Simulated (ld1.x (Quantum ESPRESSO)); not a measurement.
# Pseudopotential generation for Cm: TM, PBEsol

Aim: build the potential from the settings below, then test how well it stands in for the atom: other configurations, scattering, ghost states and the plane-wave cutoff that it needs.

Program: ld1.x (Quantum ESPRESSO) 7.5. Reference atom: PBEsol, scalar-relativistic, spherical and spin-unpolarised. All values are calculated.

### Step 1. The design

Typed settings, in words:

```json
{"element": "curium (Cm, Z = 96)", "type": "norm-conserving Troullier–Martins (Kleinman–Bylander form)", "frozen core": "[Xe] 4f14 5d10", "valence charge": "18", "reference configuration": "5f7 6s2 6p6 6d1 7s0 7p0 (charge +2)", "partial waves": "6s (bound): rc 1.80 bohr; 6p (bound): rc 1.70 bohr; 5f (bound): rc 1.65 bohr; 6d (bound): rc 2.70 bohr", "local potential": "the d channel", "core correction": "a·sin(br)/r model core inside 1.55 bohr"}
```

The outer shells as boxes (Hund's rule for the drawing; the calculation is spin-unpolarised):

```
[Xe] core
4f [↑↓][↑↓][↑↓][↑↓][↑↓][↑↓][↑↓]
5d [↑↓][↑↓][↑↓][↑↓][↑↓]
5f [↑ ][↑ ][↑ ][↑ ][↑ ][↑ ][↑ ]
6s [↑↓]
6p [↑↓][↑↓][↑↓]
6d [↑ ][  ][  ][  ][  ]
7s [  ]
7p [  ][  ][  ]
```

### Step 2. Generation

Cm.in

```
 &input
   title='Cm', zed=96., rel=1, dft='PBESOL', iswitch=3,
   config='[Rn] 5f7 6d1 7s0 7p0',
   nld=4, rlderiv=2.95, eminld=-7.0, emaxld=5.0, deld=0.02
 /
 &inputp
   pseudotype=2, tm=.true., lloc=2,
   nlcc=.true., rcore=1.55,
   file_pseudopw='Cm.UPF', file_wfcaegen='ae.wfc', file_wfcncgen='nc.wfc', file_beta='beta', file_chi='chi'
 /
4
6S  1  0   2.00   0.00  1.80  1.80  0.0
6P  2  1   6.00   0.00  1.70  1.70  0.0
5F  4  3   7.00   0.00  1.65  1.65  0.0
6D  3  2   1.00   0.00  2.70  2.70  0.0
 &test
   configts(1)='5f7 6s2 6p6 6d1 7s0 7p0'
 /
```

Command:

```
$ ld1.x < Cm.in > Cm.out
```

What the program wrote to Cm.out (without the banner and most projector matrices):

```text
     Program LD1 v.7.5
     --------------------------- All-electron run ----------------------------

     Cm
     scalar relativistic calculation

     atomic number is 96.00
     dft =PBESOL   lsd =0 sic =0 latt =0  beta=0.20 tr2=1.0E-14
     Exchange-correlation= PBESOL
                           (   1   4  10   8   0   0   0)
     mesh =1295 r(mesh) = 100.54967 a.u. xmin = -7.00 dx = 0.01250
     1 Ry =  13.60569312 eV, c = 137.03599908

     n l     nl                  e(Ry)          e(Ha)          e(eV)
     1 0     1S 1( 2.00)     -9478.3007     -4739.1503   -128958.8500
     2 0     2S 1( 2.00)     -1802.6708      -901.3354    -24526.5850
     2 1     2P 1( 6.00)     -1472.5885      -736.2942    -20035.5869
     3 0     3S 1( 2.00)      -462.3062      -231.1531     -6289.9956
     3 1     3P 1( 6.00)      -371.7000      -185.8500     -5057.2363
     4 0     4S 1( 2.00)      -121.6588       -60.8294     -1655.2523
     4 1     4P 1( 6.00)       -92.1424       -46.0712     -1253.6619
     3 2     3D 1(10.00)      -298.6696      -149.3348     -4063.6070
     5 0     5S 1( 2.00)       -28.5309       -14.2654      -388.1826
     5 1     5P 1( 6.00)       -19.2032        -9.6016      -261.2730
     4 2     4D 1(10.00)       -64.3776       -32.1888      -875.9024
     6 0     6S 1( 2.00)        -5.1477        -2.5738       -70.0375
     5 2     5D 1(10.00)        -9.9124        -4.9562      -134.8644
     4 3     4F 1(14.00)       -35.5903       -17.7951      -484.2303
     6 1     6P 1( 6.00)        -2.9284        -1.4642       -39.8422
     5 3     5F 1( 7.00)        -1.5194        -0.7597       -20.6727
     6 2     6D 1( 1.00)        -1.0658        -0.5329       -14.5014
     7 0     7S 1( 0.00)        -1.1604        -0.5802       -15.7877
     7 1     7P 1( 0.00)        -0.7606        -0.3803       -10.3485

     final scf error:  2.0E-15 reached in  35 iterations

     Etot =  -62435.007173 Ry,  -31217.503586 Ha, -849471.547724 eV

     Ekin =   75002.952100 Ry,   37501.476050 Ha, 1020467.149595 eV
     Encl = -159399.260656 Ry,  -79699.630328 Ha,-2168737.424520 eV
     Eh   =   22965.959678 Ry,   11482.979839 Ha,  312467.799659 eV
     Exc  =   -1004.658295 Ry,    -502.329148 Ha,  -13669.072458 eV

     normalization and overlap integrals

     s(1S/1S) =  1.000000  <r> =   0.0128  <r2> =    0.0002  r(max) =   0.0075
     s(2S/2S) =  1.000000  <r> =   0.0536  <r2> =    0.0034  r(max) =   0.0450
     s(2P/2P) =  1.000000  <r> =   0.0507  <r2> =    0.0031  r(max) =   0.0392
     s(3S/3S) =  1.000000  <r> =   0.1386  <r2> =    0.0220  r(max) =   0.1285
     s(3P/3P) =  1.000000  <r> =   0.1439  <r2> =    0.0241  r(max) =   0.1318
     s(4S/4S) =  1.000000  <r> =   0.2987  <r2> =    0.1006  r(max) =   0.2860
     s(4P/4P) =  1.000000  <r> =   0.3239  <r2> =    0.1190  r(max) =   0.3082
     s(3D/3D) =  1.000000  <r> =   0.1312  <r2> =    0.0201  r(max) =   0.1079
     s(5S/5S) =  1.000000  <r> =   0.6126  <r2> =    0.4194  r(max) =   0.5831
     s(5P/5P) =  1.000000  <r> =   0.6923  <r2> =    0.5377  r(max) =   0.6526
     s(4D/4D) =  1.000000  <r> =   0.3352  <r2> =    0.1291  r(max) =   0.3082
     s(6S/6S) =  1.000000  <r> =   1.3425  <r2> =    2.0130  r(max) =   1.2345
     s(5D/5D) =  1.000000  <r> =   0.8045  <r2> =    0.7347  r(max) =   0.7303
     s(4F/4F) =  1.000000  <r> =   0.3275  <r2> =    0.1250  r(max) =   0.2653
     s(6P/6P) =  1.000000  <r> =   1.6699  <r2> =    3.1340  r(max) =   1.4891
     s(5F/5F) =  1.000000  <r> =   1.2162  <r2> =    1.8072  r(max) =   0.9145
     s(6D/6D) =  1.000000  <r> =   2.5908  <r2> =    7.7231  r(max) =   2.1131
     s(7S/7S) =  1.000000  <r> =   3.3025  <r2> =   12.1595  r(max) =   2.9614
     s(7P/7P) =  1.000000  <r> =   4.3169  <r2> =   20.7629  r(max) =   3.8987

     ------------------------ End of All-electron run ------------------------

     --------------------- Generating NC pseudopotential ---------------------

      Generating local pot.: lloc=2, matching radius rcloc =   2.7000

      Computing core charge for nlcc:

       r > 1.57 : true rho core
       r < 1.57 : rho core = a sin(br)/r    a=   1.62  b=   1.81

      Integrated core pseudo-charge :   1.61

      Wfc   6S  rcut= 1.796  Using Troullier-Martins method

      Wfc   6P  rcut= 1.709  Using Troullier-Martins method

      Wfc   5F  rcut= 1.666  Using Troullier-Martins method

     ------------------- End of pseudopotential generation -------------------

     [... the all-electron block is printed once more ...]


     Computing logarithmic derivative in   2.94298
     Computing logarithmic derivative in   2.94298
     Computing the partial wave expansion
     R is outside the sphere for l=    0 j= 0.00
     R is outside the sphere for l=    1 j= 0.00
       no projector for channel:   2
     R is outside the sphere for l=    3 j= 0.00

     ---------------------- Testing the pseudopotential ----------------------

     Cm
     scalar relativistic calculation

     atomic number is 96.00   valence charge is 18.00
     dft =PBESOL   lsd =0 sic =0 latt =0  beta=0.20 tr2=1.0E-14
     mesh =1295 r(mesh) = 100.54967 xmin = -7.00 dx = 0.01250

     n l     nl             e AE (Ry)        e PS (Ry)    De AE-PS (Ry)
     4 3     5F   1( 7.00)       -1.51942       -1.51942        0.00000
     1 0     6S   1( 2.00)       -5.14766       -5.14767        0.00001
     2 1     6P   1( 6.00)       -2.92835       -2.92837        0.00002
     3 2     6D   1( 1.00)       -1.06583       -1.06583        0.00000
     2 0     7S   1( 0.00)       -1.16038       -1.27674        0.11636  !
     3 1     7P   1( 0.00)       -0.76060       -0.76750        0.00689  !

     eps = 5.0E-15  iter =124

     Etot =  -62435.007173 Ry,  -31217.503586 Ha, -849471.547724 eV
     Etotps =  -190.625326 Ry,     -95.312663 Ha,   -2593.589687 eV

     Ekin =     118.545316 Ry,      59.272658 Ha,    1612.891192 eV
     Encl =    -359.211545 Ry,    -179.605773 Ha,   -4887.322050 eV
     Ehrt =     154.717032 Ry,      77.358516 Ha,    2105.032459 eV
     Ecxc =     -21.873350 Ry,     -10.936675 Ha,    -297.602094 eV
     (Ecc =      -1.297419 Ry,      -0.648709 Ha,     -17.652282 eV)
     Epseu=     -82.802779 Ry,     -41.401389 Ha,   -1126.589194 eV

     ---------------------- End of pseudopotential test ----------------------
```

It took 4.6 s on 1 thread of Intel Xeon 6975P-C, shared host. (Generation and the later configuration tests together.)

All-electron and pseudo partial waves u(r) = r·R(r), from the program's wave files:

| r (bohr) | 6s AE | 6s PS | 5f AE | 5f PS |
| --- | --- | --- | --- | --- |
| 0.135 | -0.1390 | 0.0778 | -0.3442 | 0.0041 |
| 0.270 | 0.3326 | 0.1616 | -0.4390 | 0.0564 |
| 0.405 | -0.3862 | 0.2575 | 0.0186 | 0.2242 |
| 0.540 | -0.5581 | 0.3710 | 0.4997 | 0.5028 |
| 0.675 | -0.1588 | 0.5054 | 0.8085 | 0.7913 |
| 0.810 | 0.3630 | 0.6567 | 0.9482 | 0.9778 |
| 0.945 | 0.7607 | 0.8091 | 0.9735 | 1.0263 |
| 1.080 | 0.9796 | 0.9347 | 0.9344 | 0.9756 |
| 1.215 | 1.0490 | 1.0025 | 0.8639 | 0.8831 |
| 1.350 | 1.0180 | 0.9961 | 0.7813 | 0.7862 |
| 1.485 | 0.9295 | 0.9242 | 0.6971 | 0.6975 |
| 1.620 | 0.8148 | 0.8144 | 0.6168 | 0.6168 |
| 1.755 | 0.6940 | 0.6940 | 0.5428 | 0.5428 |
| 1.890 | 0.5787 | 0.5787 | 0.4761 | 0.4761 |
| 2.025 | 0.4748 | 0.4748 | 0.4167 | 0.4167 |
| 2.160 | 0.3846 | 0.3846 | 0.3642 | 0.3642 |
| 2.295 | 0.3085 | 0.3085 | 0.3179 | 0.3179 |
| 2.430 | 0.2453 | 0.2453 | 0.2773 | 0.2773 |
| 2.565 | 0.1938 | 0.1938 | 0.2418 | 0.2418 |
| 2.700 | 0.1522 | 0.1522 | 0.2108 | 0.2108 |
| 2.835 | 0.1189 | 0.1189 | 0.1837 | 0.1837 |
| 2.970 | 0.0926 | 0.0926 | 0.1601 | 0.1601 |
| 3.105 | 0.0718 | 0.0718 | 0.1394 | 0.1394 |
| 3.240 | 0.0555 | 0.0555 | 0.1215 | 0.1215 |
| 3.375 | 0.0428 | 0.0428 | 0.1058 | 0.1058 |
| 3.510 | 0.0329 | 0.0329 | 0.0922 | 0.0922 |

(Part 1 of 2 ends here.)
